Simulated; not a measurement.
# ZnC3: a trial structure relaxed, part 2 of 3

Aim: relax ZnC3 from this start, ReO3 type (Pm-3m, No. 221), and see where it ends.

DFT PBE, scalar-relativistic, plane waves, PAW.

## 3. A loose first relaxation (candidate A)

Input file input.yaml:

```yaml
crystal:
  lattice:
    - [3.5950519241, 0.0, 0.0]
    - [0.0, 3.5950519241, 0.0]
    - [0.0, 0.0, 3.5950519241]
  atoms:
    - { symbol: Zn, position: [0.0, 0.0, 0.0] }
    - { symbol: C, position: [0.5, 0.0, 0.0] }
    - { symbol: C, position: [0.0, 0.5, 0.0] }
    - { symbol: C, position: [0.0, 0.0, 0.5] }
basis:
  ecutwfc: 420
kpoints:
  mp_grid: { grid: [6, 6, 6] }
hamiltonian:
  xc: pbe
scf:
  occupations: { method: gaussian, width: 0.1 }
  lower_state_search: "off"
output:
  forces: true
  stress: true
  eigenvalues: true
relax:
  adjacent_minimum: "off"
  f_tol: 0.04
  max_steps: 70
  cell: { stress_tol: 0.4 }
```

On the command line:

```bash
> dft run input.yaml --threads 1 --pin off --max-ram 2560MiB --backend cpu --events-out ev --progress --plain --runs-dir out
```

The program printed:

```text
Warning: RAYON_NUM_THREADS=1 ignored (pool sized by the plan → 1); use --threads N
Engine: dft, x86_64-unknown-linux-gnu
Pseudopotentials: kind: paw
Pseudopotential: Zn, paw, valence charge 12, recommended cutoff 420 eV (normal), Zn.paw
Pseudopotential: C, paw, valence charge 4, recommended cutoff 420 eV (normal), C.paw
Functional definition: PBE
  parameter kappa = 0.804
  parameter beta = 0.06672455060314922
  exchange = pbe_x(kappa = kappa, mu = beta*pi^2/3)
  correlation = pbe_c(beta = beta)
Crystal: 4 atoms, lattice volume = 46.464 Å³
Basis set: ecut = 420 eV, 925 PW (Γ), exchange–correlation on 50×50×50 points (8 copies of the dense FFT grid, shifted against one another)
Bands: 16, of which v1, the nominal top of the filled ones, is band 12 counted from 1 (11 counted from 0)
Symmetry: 48 space group operations
Space group: Pm-3m (ITA 221), of the structure as read, at distance tolerance 3.6e-5 Å
k-points: 20 of 216
Non-local potential: Zn, projectors of the file, l = 0: 2, l = 1: 2, l = 2: 3, l = 3: 1
Non-local potential: C, projectors of the file, l = 0: 2, l = 1: 2, l = 2: 1
PAW form: soft (Blöchl's): semilocal exchange-correlation on the pseudo side does not see the compensation charge
PAW one-centre angular grid: Zn, 590 points (default); XC on 64 Gauss nodes
PAW one-centre angular grid: C, 110 points (default); XC on 64 Gauss nodes
Initial density: superposition of atomic densities (neutral atoms: chi_scale 0, normalization atom), corrected by the library's trained network
Initial wavefunctions: pseudopotential atomic-orbital guess
Functional: x = pbe(κ = 0.804, μ = 0.2195149727645171), c = pbe(β = 0.06672455060314922)
SCF iter   1: F=—  HF=-4054.595345 eV  |F-HF|=—  |Δ(HF+E_count)|=         —  Δρ=2.72e-2  dr2=2.28e-1  ethr=1.77e-3  ⟨swp⟩=5.7  Hψ=1686  notcnv=0
preconditioner: auto → LDOS  [metal: Δε(μ)=0.024 eV  Ē_g=9.356 eV  σ=0.100 eV  W_gap=0.13  n_scr=6 (ndim 8)  ℏωp=26.7 eV  f_vac=0.049  D(μ)=5.16/eV (n_scr^D=80)  β→1.0]
SCF iter   2: F=—  HF=-4054.565884 eV  |F-HF|=—  |Δ(HF+E_count)|=   2.95e-2  Δρ=1.73e-2  dr2=6.23e-2  ethr=9.49e-4  ⟨swp⟩=2.0  Hψ=768  notcnv=0  defer=2
SCF iter   3: F=—  HF=-4054.553291 eV  |F-HF|=—  |Δ(HF+E_count)|=   1.26e-2  Δρ=1.16e-2  dr2=4.60e-2  ethr=2.59e-4  ⟨swp⟩=2.0  Hψ=613  notcnv=0  defer=2
SCF iter   4: F=—  HF=-4054.544206 eV  |F-HF|=—  |Δ(HF+E_count)|=   9.09e-3  Δρ=6.49e-3  dr2=1.46e-2  ethr=1.91e-4  ⟨swp⟩=1.6  Hψ=438  notcnv=0
SCF iter   5: F=—  HF=-4054.540568 eV  |F-HF|=—  |Δ(HF+E_count)|=   3.64e-3  Δρ=1.26e-3  dr2=4.80e-4  ethr=6.06e-5  ⟨swp⟩=2.2  Hψ=542  notcnv=0
SCF iter   6: F=—  HF=-4054.540517 eV  |F-HF|=—  |Δ(HF+E_count)|=   5.04e-5  Δρ=3.05e-4  dr2=2.79e-5  ethr=2.00e-6  ⟨swp⟩=2.7  Hψ=580  notcnv=0
SCF iter   7: F=—  HF=-4054.540573 eV  |F-HF|=—  |Δ(HF+E_count)|=   5.54e-5  Δρ=5.03e-5  dr2=1.01e-6  ethr=1.16e-7  ⟨swp⟩=2.6  Hψ=599  notcnv=0
SCF iter   8: F=-4054.540573 eV  HF=-4054.540573 eV  |F-HF|=7.38e-9  |Δ(HF+E_count)|=   5.37e-8  Δρ=8.98e-6  dr2=3.29e-8  ethr=4.17e-10  ⟨swp⟩=3.4  Hψ=1432  notcnv=0
SCF 1 converged in 8 iterations: F = -4054.540573 eV  dr2 = 3.29e-8
relax step   1: F+E_penalty+E_count = -4054.54057257 eV  Δ(F+E_penalty+E_count) = +0.000e0 eV  max|allowed force component| = 1.257e-29 eV/Å  Δτ_max = 0.0000 Å  P = +41.702 GPa  Ω = 46.464 Å³  (8 SCF iters, dr2 threshold 1.00e-7 eV, accepted)
Crystal: 4 atoms, lattice volume = 52.030 Å³
Basis set: ecut = 420 eV, 1021 PW (Γ), exchange–correlation on 50×50×50 points (8 copies of the dense FFT grid, shifted against one another)
Initial density: handed on by an earlier stage of this run
Initial wavefunctions: those handed on with the density
iter 1 solved again at ethr=1.31e-3 eV; its pass at ethr=3.10e-3 eV (dr2=3.15e-1 eV) is discarded
SCF iter   1: F=—  HF=-4055.653519 eV  |F-HF|=—  |Δ(HF+E_count)|=         —  Δρ=2.82e-2  dr2=3.23e-1  ethr=1.31e-3  ⟨swp⟩=1.0  Hψ=2409  notcnv=0
preconditioner: auto → LDOS  [metal: Δε(μ)=0.063 eV  Ē_g=8.745 eV  σ=0.100 eV  W_gap=0.33  n_scr=18 (ndim 8)  ℏωp=25.2 eV  f_vac=0.073  D(μ)=3.60/eV (n_scr^D=32)  β→1.0]
SCF iter   2: F=—  HF=-4055.581958 eV  |F-HF|=—  |Δ(HF+E_count)|=   7.16e-2  Δρ=1.12e-2  dr2=3.36e-2  ethr=1.31e-3  ⟨swp⟩=2.7  Hψ=590  notcnv=0
SCF iter   3: F=—  HF=-4055.593091 eV  |F-HF|=—  |Δ(HF+E_count)|=   1.11e-2  Δρ=1.40e-2  dr2=6.98e-2  ethr=1.40e-4  ⟨swp⟩=2.0  Hψ=747  notcnv=0  defer=1  recentre
SCF iter   4: F=—  HF=-4055.572242 eV  |F-HF|=—  |Δ(HF+E_count)|=   2.08e-2  Δρ=2.33e-3  dr2=1.25e-3  ethr=1.40e-4  ⟨swp⟩=2.2  Hψ=624  notcnv=0  defer=1
SCF iter   5: F=—  HF=-4055.572580 eV  |F-HF|=—  |Δ(HF+E_count)|=   3.38e-4  Δρ=3.86e-4  dr2=7.26e-5  ethr=5.20e-6  ⟨swp⟩=2.2  Hψ=667  notcnv=0  defer=2
SCF iter   6: F=—  HF=-4055.573053 eV  |F-HF|=—  |Δ(HF+E_count)|=   4.72e-4  Δρ=7.25e-5  dr2=3.40e-6  ethr=3.02e-7  ⟨swp⟩=2.3  Hψ=547  notcnv=0  defer=2
SCF iter   7: F=—  HF=-4055.573054 eV  |F-HF|=—  |Δ(HF+E_count)|=   1.17e-6  Δρ=3.09e-5  dr2=4.08e-7  ethr=1.67e-9  ⟨swp⟩=6.9  Hψ=1681  notcnv=0
SCF iter   8: F=-4055.573054 eV  HF=-4055.573054 eV  |F-HF|=1.81e-9  |Δ(HF+E_count)|=   7.20e-8  Δρ=1.72e-6  dr2=9.51e-10  ethr=1.67e-9  ⟨swp⟩=4.8  Hψ=1291  notcnv=0
SCF 2 converged in 8 iterations: F = -4055.573054 eV  dr2 = 9.51e-10
relax step   2: F+E_penalty+E_count = -4055.57305375 eV  Δ(F+E_penalty+E_count) = -1.032e0 eV  max|allowed force component| = 1.303e-30 eV/Å  Δτ_max = 0.0000 Å  P = +20.221 GPa  Ω = 52.030 Å³  energy of the carried Pulay correction = -1.302e-2 eV  (8 SCF iters, dr2 threshold 4.00e-7 eV, accepted)
Crystal: 4 atoms, lattice volume = 58.622 Å³
Basis set: ecut = 420 eV, 1189 PW (Γ), exchange–correlation on 50×50×50 points (8 copies of the dense FFT grid, shifted against one another)
iter 1 solved again at ethr=9.37e-4 eV; its pass at ethr=3.10e-3 eV (dr2=2.25e-1 eV) is discarded
SCF iter   1: F=—  HF=-4056.101277 eV  |F-HF|=—  |Δ(HF+E_count)|=         —  Δρ=2.27e-2  dr2=2.32e-1  ethr=9.37e-4  ⟨swp⟩=1.0  Hψ=2429  notcnv=0
preconditioner: auto → LDOS  [metal: Δε(μ)=0.086 eV  Ē_g=8.076 eV  σ=0.100 eV  W_gap=0.42  n_scr=18 (ndim 8)  ℏωp=23.8 eV  f_vac=0.090  D(μ)=1.95/eV (n_scr^D=18)  β→1.0]
SCF iter   2: F=—  HF=-4056.053730 eV  |F-HF|=—  |Δ(HF+E_count)|=   4.75e-2  Δρ=1.26e-2  dr2=4.34e-2  ethr=9.37e-4  ⟨swp⟩=2.8  Hψ=626  notcnv=0
SCF iter   3: F=—  HF=-4056.050288 eV  |F-HF|=—  |Δ(HF+E_count)|=   3.44e-3  Δρ=9.24e-3  dr2=3.35e-2  ethr=1.81e-4  ⟨swp⟩=2.0  Hψ=763  notcnv=0
SCF iter   4: F=—  HF=-4056.041096 eV  |F-HF|=—  |Δ(HF+E_count)|=   9.19e-3  Δρ=3.88e-3  dr2=5.81e-3  ethr=1.40e-4  ⟨swp⟩=2.1  Hψ=482  notcnv=0
SCF iter   5: F=—  HF=-4056.039657 eV  |F-HF|=—  |Δ(HF+E_count)|=   1.44e-3  Δρ=5.29e-4  dr2=1.01e-4  ethr=2.42e-5  ⟨swp⟩=2.6  Hψ=582  notcnv=0
SCF iter   6: F=—  HF=-4056.040080 eV  |F-HF|=—  |Δ(HF+E_count)|=   4.23e-4  Δρ=1.26e-4  dr2=8.00e-6  ethr=4.21e-7  ⟨swp⟩=2.2  Hψ=580  notcnv=0
SCF iter   7: F=-4056.040079 eV  HF=-4056.040079 eV  |F-HF|=1.17e-7  |Δ(HF+E_count)|=   9.14e-7  Δρ=2.27e-5  dr2=2.36e-7  ethr=1.67e-9  ⟨swp⟩=5.0  Hψ=1824  notcnv=0
SCF 3 converged in 7 iterations: F = -4056.040079 eV  dr2 = 2.36e-7
relax step   3: F+E_penalty+E_count = -4056.04007897 eV  Δ(F+E_penalty+E_count) = -4.670e-1 eV  max|allowed force component| = 9.409e-31 eV/Å  Δτ_max = 0.0000 Å  P = +4.392 GPa  Ω = 58.622 Å³  energy of the carried Pulay correction = -2.668e-2 eV  (7 SCF iters, dr2 threshold 4.00e-7 eV, accepted)
Crystal: 4 atoms, lattice volume = 61.494 Å³
Basis set: ecut = 420 eV, 1213 PW (Γ), exchange–correlation on 50×50×50 points (8 copies of the dense FFT grid, shifted against one another)
iter 1 solved again at ethr=9.07e-5 eV; its pass at ethr=3.10e-3 eV (dr2=2.18e-2 eV) is discarded
SCF iter   1: F=—  HF=-4056.074339 eV  |F-HF|=—  |Δ(HF+E_count)|=         —  Δρ=7.37e-3  dr2=2.43e-2  ethr=9.07e-5  ⟨swp⟩=1.9  Hψ=2395  notcnv=0
preconditioner: auto → LDOS  [metal: Δε(μ)=0.037 eV  Ē_g=7.648 eV  σ=0.100 eV  W_gap=0.20  n_scr=18 (ndim 8)  ℏωp=23.2 eV  f_vac=0.085  D(μ)=2.05/eV (n_scr^D=18)  β→1.0]
SCF iter   2: F=—  HF=-4056.069003 eV  |F-HF|=—  |Δ(HF+E_count)|=   5.34e-3  Δρ=3.21e-3  dr2=2.95e-3  ethr=9.07e-5  ⟨swp⟩=2.0  Hψ=551  notcnv=0
SCF iter   3: F=—  HF=-4056.069081 eV  |F-HF|=—  |Δ(HF+E_count)|=   7.84e-5  Δρ=2.97e-3  dr2=3.51e-3  ethr=1.23e-5  ⟨swp⟩=2.5  Hψ=740  notcnv=0
SCF iter   4: F=—  HF=-4056.068016 eV  |F-HF|=—  |Δ(HF+E_count)|=   1.06e-3  Δρ=8.59e-4  dr2=3.01e-4  ethr=1.23e-5  ⟨swp⟩=2.2  Hψ=490  notcnv=0
SCF iter   5: F=—  HF=-4056.068216 eV  |F-HF|=—  |Δ(HF+E_count)|=   1.99e-4  Δρ=7.34e-5  dr2=1.68e-6  ethr=1.25e-6  ⟨swp⟩=2.5  Hψ=578  notcnv=0
SCF iter   6: F=-4056.068216 eV  HF=-4056.068216 eV  |F-HF|=4.36e-8  |Δ(HF+E_count)|=   4.43e-7  Δρ=1.21e-5  dr2=9.87e-8  ethr=1.67e-9  ⟨swp⟩=7.0  Hψ=1701  notcnv=0
SCF 4 converged in 6 iterations: F = -4056.068216 eV  dr2 = 9.87e-8
relax step   4: F+E_penalty+E_count = -4056.06821616 eV  Δ(F+E_penalty+E_count) = -2.814e-2 eV  max|allowed force component| = 4.335e-31 eV/Å  Δτ_max = 0.0000 Å  P = -0.473 GPa  Ω = 61.494 Å³  energy of the carried Pulay correction = -3.211e-2 eV  (6 SCF iters, dr2 threshold 4.00e-7 eV, accepted)
Crystal: 4 atoms, lattice volume = 61.188 Å³
iter 1 solved again at ethr=1.38e-6 eV; its pass at ethr=3.10e-3 eV (dr2=3.31e-4 eV) is discarded
SCF iter   1: F=—  HF=-4056.068998 eV  |F-HF|=—  |Δ(HF+E_count)|=         —  Δρ=7.18e-4  dr2=2.22e-4  ethr=1.38e-6  ⟨swp⟩=2.0  Hψ=2172  notcnv=0
preconditioner: auto → LDOS  [metal: Δε(μ)=0.077 eV  Ē_g=7.579 eV  σ=0.100 eV  W_gap=0.39  n_scr=18 (ndim 8)  ℏωp=23.3 eV  f_vac=0.083  D(μ)=2.30/eV (n_scr^D=18)  β→1.0]
SCF iter   2: F=—  HF=-4056.069246 eV  |F-HF|=—  |Δ(HF+E_count)|=   2.48e-4  Δρ=2.59e-4  dr2=2.13e-5  ethr=9.26e-7  ⟨swp⟩=2.9  Hψ=634  notcnv=0
SCF iter   3: F=—  HF=-4056.069249 eV  |F-HF|=—  |Δ(HF+E_count)|=   3.30e-6  Δρ=2.87e-4  dr2=3.26e-5  ethr=8.85e-8  ⟨swp⟩=3.0  Hψ=625  notcnv=0
SCF iter   4: F=-4056.069239 eV  HF=-4056.069239 eV  |F-HF|=6.22e-8  |Δ(HF+E_count)|=   1.06e-5  Δρ=2.54e-5  dr2=2.01e-7  ethr=1.67e-9  ⟨swp⟩=5.0  Hψ=1883  notcnv=0
SCF 5 converged in 4 iterations: F = -4056.069239 eV  dr2 = 2.01e-7
relax step   5: F+E_penalty+E_count = -4056.06923866 eV  Δ(F+E_penalty+E_count) = -1.023e-3 eV  max|allowed force component| = 8.048e-31 eV/Å  Δτ_max = 0.0000 Å  P = -0.003 GPa  Ω = 61.188 Å³  energy of the carried Pulay correction = -3.154e-2 eV  (4 SCF iters, dr2 threshold 4.00e-7 eV, accepted)
Basis set: ecut = 420 eV, 1213 PW (Γ), exchange–correlation on 54×54×54 points (8 copies of the dense FFT grid, shifted against one another)
Initial wavefunctions: pseudopotential atomic-orbital guess (no wavefunctions were taken with the density)
iter 1 solved again at ethr=1.78e-6 eV; its pass at ethr=3.10e-3 eV (dr2=4.26e-4 eV) is discarded
SCF iter   1: F=—  HF=-4056.148204 eV  |F-HF|=—  |Δ(HF+E_count)|=         —  Δρ=2.45e-3  dr2=4.31e-4  ethr=1.78e-6  ⟨swp⟩=2.6  Hψ=2477  notcnv=0
preconditioner: auto → LDOS  [metal: Δε(μ)=0.081 eV  Ē_g=7.575 eV  σ=0.100 eV  W_gap=0.41  n_scr=18 (ndim 8)  ℏωp=23.3 eV  f_vac=0.082  D(μ)=2.25/eV (n_scr^D=18)  β→1.0]
SCF iter   2: F=—  HF=-4056.164836 eV  |F-HF|=—  |Δ(HF+E_count)|=   1.66e-2  Δρ=1.89e-3  dr2=1.37e-3  ethr=1.78e-6  ⟨swp⟩=2.0  Hψ=556  notcnv=0  recentre
SCF iter   3: F=—  HF=-4056.162679 eV  |F-HF|=—  |Δ(HF+E_count)|=   2.16e-3  Δρ=7.48e-4  dr2=4.70e-5  ethr=1.78e-6  ⟨swp⟩=2.0  Hψ=546  notcnv=0
SCF iter   4: F=—  HF=-4056.164261 eV  |F-HF|=—  |Δ(HF+E_count)|=   1.58e-3  Δρ=2.06e-4  dr2=1.72e-5  ethr=1.96e-7  ⟨swp⟩=2.0  Hψ=555  notcnv=0
SCF iter   5: F=—  HF=-4056.164258 eV  |F-HF|=—  |Δ(HF+E_count)|=   3.65e-6  Δρ=3.44e-5  dr2=5.24e-7  ethr=7.18e-8  ⟨swp⟩=2.0  Hψ=446  notcnv=0
SCF iter   6: F=—  HF=-4056.164255 eV  |F-HF|=—  |Δ(HF+E_count)|=   2.40e-6  Δρ=2.00e-6  dr2=1.65e-9  ethr=1.07e-11  ⟨swp⟩=4.2  Hψ=1553  notcnv=0
SCF iter   7: F=-4056.164255 eV  HF=-4056.164255 eV  |F-HF|=1.88e-10  |Δ(HF+E_count)|=   1.33e-9  Δρ=6.76e-7  dr2=2.71e-10  ethr=6.90e-12  ⟨swp⟩=2.4  Hψ=1135  notcnv=0
SCF 6 converged in 7 iterations: F = -4056.164255 eV  dr2 = 2.71e-10
relax step   6: F+E_penalty+E_count = -4056.16425533 eV  Δ(F+E_penalty+E_count) = -9.502e-2 eV  max|allowed force component| = 8.891e-30 eV/Å  Δτ_max = 0.0000 Å  P = +1.650 GPa  Ω = 61.188 Å³  stress off target by 1.65e0 GPa  SCF on the basis re-selected at this cell (its energy is not comparable with the rows above)  (7 SCF iters)
basis re-selected at this cell: Δ(F+E_penalty+E_count) = -9.502e-2 eV, ΔP = +1.653 GPa vs the last step (what re-selecting the basis moved, of the pressure what is left beyond the Pulay correction that the steps carried, after the strain that the cell walked since its last selection, with what the two solves' SCF thresholds leave and, on support functions, any second-order correction that the steps lacked; it is no measure of the basis error at this ecutwfc). The dense FFT grid was sized anew with the basis: this SCF ran on 27×27×27 points, the steps before it on 25×25×25, so part of this shift can come from that change (see relax.cell in the input reference). This SCF's stress stands 1.65e0 GPa from its target on what of the cell is left free (relax.cell.stress_tol is 4.00e-1 GPa) and its largest allowed force component is 8.89e-30 eV/Å (relax.f_tol is 4.00e-2 eV/Å): not within both, so this SCF does not close the relaxation
Crystal: 4 atoms, lattice volume = 62.266 Å³
iter 1 solved again at ethr=1.26e-5 eV; its pass at ethr=3.10e-3 eV (dr2=3.01e-3 eV) is discarded
SCF iter   1: F=—  HF=-4056.169108 eV  |F-HF|=—  |Δ(HF+E_count)|=         —  Δρ=2.49e-3  dr2=2.76e-3  ethr=1.26e-5  ⟨swp⟩=1.7  Hψ=2046  notcnv=0
preconditioner: auto → LDOS  [metal: Δε(μ)=0.046 eV  Ē_g=7.521 eV  σ=0.100 eV  W_gap=0.25  n_scr=18 (ndim 8)  ℏωp=23.1 eV  f_vac=0.085  D(μ)=2.06/eV (n_scr^D=18)  β→1.0]
SCF iter   2: F=—  HF=-4056.168543 eV  |F-HF|=—  |Δ(HF+E_count)|=   5.65e-4  Δρ=1.24e-3  dr2=4.48e-4  ethr=1.15e-5  ⟨swp⟩=2.5  Hψ=572  notcnv=0
SCF iter   3: F=—  HF=-4056.168510 eV  |F-HF|=—  |Δ(HF+E_count)|=   3.26e-5  Δρ=9.69e-4  dr2=3.85e-4  ethr=1.87e-6  ⟨swp⟩=2.0  Hψ=533  notcnv=0
SCF iter   4: F=—  HF=-4056.168325 eV  |F-HF|=—  |Δ(HF+E_count)|=   1.85e-4  Δρ=4.08e-4  dr2=6.55e-5  ethr=1.61e-6  ⟨swp⟩=2.2  Hψ=420  notcnv=0
SCF iter   5: F=—  HF=-4056.168305 eV  |F-HF|=—  |Δ(HF+E_count)|=   1.95e-5  Δρ=6.92e-5  dr2=1.73e-6  ethr=2.73e-7  ⟨swp⟩=2.4  Hψ=503  notcnv=0
SCF iter   6: F=-4056.168305 eV  HF=-4056.168305 eV  |F-HF|=3.73e-8  |Δ(HF+E_count)|=   3.79e-7  Δρ=9.58e-6  dr2=4.06e-8  ethr=1.67e-9  ⟨swp⟩=5.5  Hψ=1492  notcnv=0
SCF 7 converged in 6 iterations: F = -4056.168305 eV  dr2 = 4.06e-8
relax step   7: F+E_penalty+E_count = -4056.16830499 eV  Δ(F+E_penalty+E_count) = -4.050e-3 eV  max|allowed force component| = 9.433e-30 eV/Å  Δτ_max = 0.0000 Å  P = +0.222 GPa  Ω = 62.266 Å³  energy of the carried Pulay correction = -2.170e-3 eV  (6 SCF iters, dr2 threshold 4.00e-7 eV, accepted)
iter 1 solved again at ethr=8.98e-8 eV; its pass at ethr=3.10e-3 eV (dr2=2.16e-5 eV) is discarded
SCF iter   1: F=—  HF=-4056.169674 eV  |F-HF|=—  |Δ(HF+E_count)|=         —  Δρ=2.00e-4  dr2=1.23e-6  ethr=8.98e-8  ⟨swp⟩=3.1  Hψ=2684  notcnv=0
preconditioner: auto → LDOS  [metal: Δε(μ)=0.035 eV  Ē_g=7.492 eV  σ=0.100 eV  W_gap=0.19  n_scr=18 (ndim 8)  ℏωp=23.1 eV  f_vac=0.085  D(μ)=2.12/eV (n_scr^D=18)  β→1.0]
SCF iter   2: F=—  HF=-4056.170631 eV  |F-HF|=—  |Δ(HF+E_count)|=   9.57e-4  Δρ=3.46e-5  dr2=6.22e-7  ethr=5.11e-9  ⟨swp⟩=2.0  Hψ=557  notcnv=0
SCF iter   3: F=—  HF=-4056.170631 eV  |F-HF|=—  |Δ(HF+E_count)|=   7.43e-8  Δρ=1.71e-5  dr2=8.71e-8  ethr=2.59e-9  ⟨swp⟩=2.0  Hψ=512  notcnv=0
SCF iter   4: F=—  HF=-4056.170631 eV  |F-HF|=—  |Δ(HF+E_count)|=   4.42e-8  Δρ=1.11e-5  dr2=5.42e-8  ethr=3.63e-10  ⟨swp⟩=2.0  Hψ=533  notcnv=0
SCF iter   5: F=—  HF=-4056.170631 eV  |F-HF|=—  |Δ(HF+E_count)|=   1.01e-8  Δρ=5.68e-6  dr2=1.43e-8  ethr=2.26e-10  ⟨swp⟩=2.1  Hψ=439  notcnv=0
SCF iter   6: F=-4056.170631 eV  HF=-4056.170631 eV  |F-HF|=9.31e-10  |Δ(HF+E_count)|=  9.45e-10  Δρ=1.35e-6  dr2=8.08e-10  ethr=1.07e-11  ⟨swp⟩=2.9  Hψ=1288  notcnv=0
SCF 8 converged in 6 iterations: F = -4056.170631 eV  dr2 = 8.08e-10
relax step   8: F+E_penalty+E_count = -4056.17063070 eV  Δ(F+E_penalty+E_count) = -2.326e-3 eV  max|allowed force component| = 6.541e-30 eV/Å  Δτ_max = 0.0000 Å  P = +0.232 GPa  Ω = 62.266 Å³  stress off target by 2.32e-1 GPa  SCF on the basis re-selected at this cell (its energy is not comparable with the rows above)  (6 SCF iters)
basis re-selected at this cell: Δ(F+E_penalty+E_count) = -2.326e-3 eV, ΔP = +0.010 GPa vs the last step (what re-selecting the basis moved, of the pressure what is left beyond the Pulay correction that the steps carried, after the strain that the cell walked since its last selection, with what the two solves' SCF thresholds leave and, on support functions, any second-order correction that the steps lacked; it is no measure of the basis error at this ecutwfc). This SCF's stress stands 2.32e-1 GPa from its target on what of the cell is left free (relax.cell.stress_tol is 4.00e-1 GPa) and its largest allowed force component is 6.54e-30 eV/Å (relax.f_tol is 4.00e-2 eV/Å): within both
SCF converged after 6 iterations
Free energy (F): -4056.170631 eV
Harris-Foulkes:  -4056.170631 eV  (|F-HF|=9.31e-10)
Internal energy: -4056.160049 eV  (E = F + TS)
E sigma→0 (E₀):  -4056.165340 eV
Entropy (-TS):   -0.010581 eV (-2.645 meV/atom)
Fermi energy:    3.327898 eV
--- Per-component energies (eV) ---
  E_band       = -68.767033
  E_kinetic    = 358.249249
  E_local      = -2656.125496  (includes V_loc(G=0)·N_el)
  E_nonlocal   = 691.349490
  E_hartree    = 1074.255594
  E_xc         = -272.184371
  E_vxc        = -218.127580  (∫ρ·V_xc dr)
  E_paw        = -2110.366456  (= ΣΔE_a)
  E_vpaw       = -392.622106  (= ΣTr[D̂ρ^β])
  E_aug_tail   = -0.000371  (compensation charges beyond the density's cutoff)
  E_ewald      = -1141.337690
  E_smearing   = -0.010581  (= −TS)
  E_closure    = 0.000000  (closes the sum)
  Σ components = -4056.170631   (vs F -4056.170631, Δ=0.00e0)
--- Forces (eV/Å), atoms counted from 1 ---
  atom   1  Zn     0.00000000     0.00000000     0.00000000
  atom   2  C     -0.00000000     0.00000000    -0.00000000
  atom   3  C     -0.00000000     0.00000000     0.00000000
  atom   4  C     -0.00000000     0.00000000    -0.00000000
  max |Σ_I F_I| component: 7.76e-30 eV/Å
--- Stress (GPa, compression-positive) ---
        0.232000      -0.000000       0.000000
       -0.000000       0.232000      -0.000000
        0.000000      -0.000000       0.232000
  P = ⅓ Tr σ = 0.2320 GPa (2.320 kbar)
--- Band table (eV; the first three rows and the last of 20) ---
  k-point 0: bands = ["-9.3388", "-6.4651", "-6.4651", "-3.8473", "-3.8473", "-3.8473", "-1.2473", "-1.2473", "-0.3999", "-0.3999", "-0.3999", "4.4575", "4.4575", "4.4575", "5.0723", "5.0723"]
  k-point 1: bands = ["-9.1706", "-6.4630", "-6.4525", "-3.8842", "-3.8842", "-3.8466", "-2.6629", "-1.2297", "-0.2571", "-0.2571", "0.9054", "4.2849", "4.3512", "4.3512", "4.7615", "4.9732"]
  k-point 2: bands = ["-8.7526", "-6.4825", "-6.4270", "-4.1097", "-3.9535", "-3.9535", "-3.8451", "-1.1922", "0.0551", "0.0551", "2.1816", "3.9596", "4.0066", "4.0066", "4.0458", "4.8895"]
  k-point 19: bands = ["-5.9979", "-5.9979", "-5.9979", "-4.7676", "-4.7676", "-4.1912", "-4.1912", "-4.1912", "-3.9825", "1.5860", "1.5860", "1.5860", "6.1463", "6.1463", "6.1463", "6.4064"]
--- Relaxed structure (6 steps of the walk, 6 accepted, 2 SCFs on fresh bases) ---
  F+E_penalty+E_count = -4056.17063070 eV   max|allowed force component| = 6.541e-30 eV/Å   (the final SCF, on the basis selected at the relaxed cell)
  cell:  # Å, volume = 62.2656 Å³
    - [3.963535779738162, -5.079640228321334e-33, 2.728400754548584e-34]
    - [-9.709896802952313e-34, 3.963535779738162, 0.0]
    - [2.728400754548584e-34, 0.0, 3.963535779738162]
  atoms:
    - { symbol: Zn, position: [7.142891526274371e-35, -3.1250150427440825e-35, -4.017876483528144e-35] }
    - { symbol: C, position: [0.5, -1.3392921611761163e-35, 1.339292161176048e-35] }
    - { symbol: C, position: [7.142891526271884e-35, 0.5, -9.37504512823259e-35] }
    - { symbol: C, position: [-2.1428674578818143e-34, 2.23215360196011e-35, 0.5] }
```

Run time: 13 s. Hardware: 1 thread of Intel Xeon 6975P-C (Granite Rapids), shared host; peak memory 0.35 GiB.

Relaxation path:

| step | E - E(step 1) (eV/cell) | largest force component (eV/Å) | pressure (GPa) | volume (Å³) |
| --- | --- | --- | --- | --- |
| 1 | 0.0000 | 0.0000 | 41.70 | 46.46 |
| 2 | -1.0325 | 0.0000 | 20.22 | 52.03 |
| 3 | -1.4995 | 0.0000 | 4.39 | 58.62 |
| 4 | -1.5276 | 0.0000 | -0.47 | 61.49 |
| 5 | -1.5287 | 0.0000 | 0.00 | 61.19 |
| 6 | -1.6237 | 0.0000 | 1.65 | 61.19 |
| 7 | -1.6277 | 0.0000 | 0.22 | 62.27 |
| 8 | -1.6301 | 0.0000 | 0.23 | 62.27 |

Step 1 is the start. Steps 6, 8 each repeat the geometry before them on a plane-wave basis chosen anew, so the energy can jump there without any move.

|  | before | after | change |
| --- | --- | --- | --- |
| a (Å) | 3.595 | 3.964 | +10.2 % |
| b (Å) | 3.595 | 3.964 | +10.2 % |
| c (Å) | 3.595 | 3.964 | +10.2 % |
| volume (Å³/atom) | 11.62 | 15.57 | +34.0 % |
| shortest distance (Å) | 1.798 | 1.982 | +10.2 % |
| space group (0.01 Å) | Pm-3m | Pm-3m | same |

Forces and stress were held to the start's 48 operations: a distortion of lower symmetry was not tested.

(Part 2 of 3 ends here.)
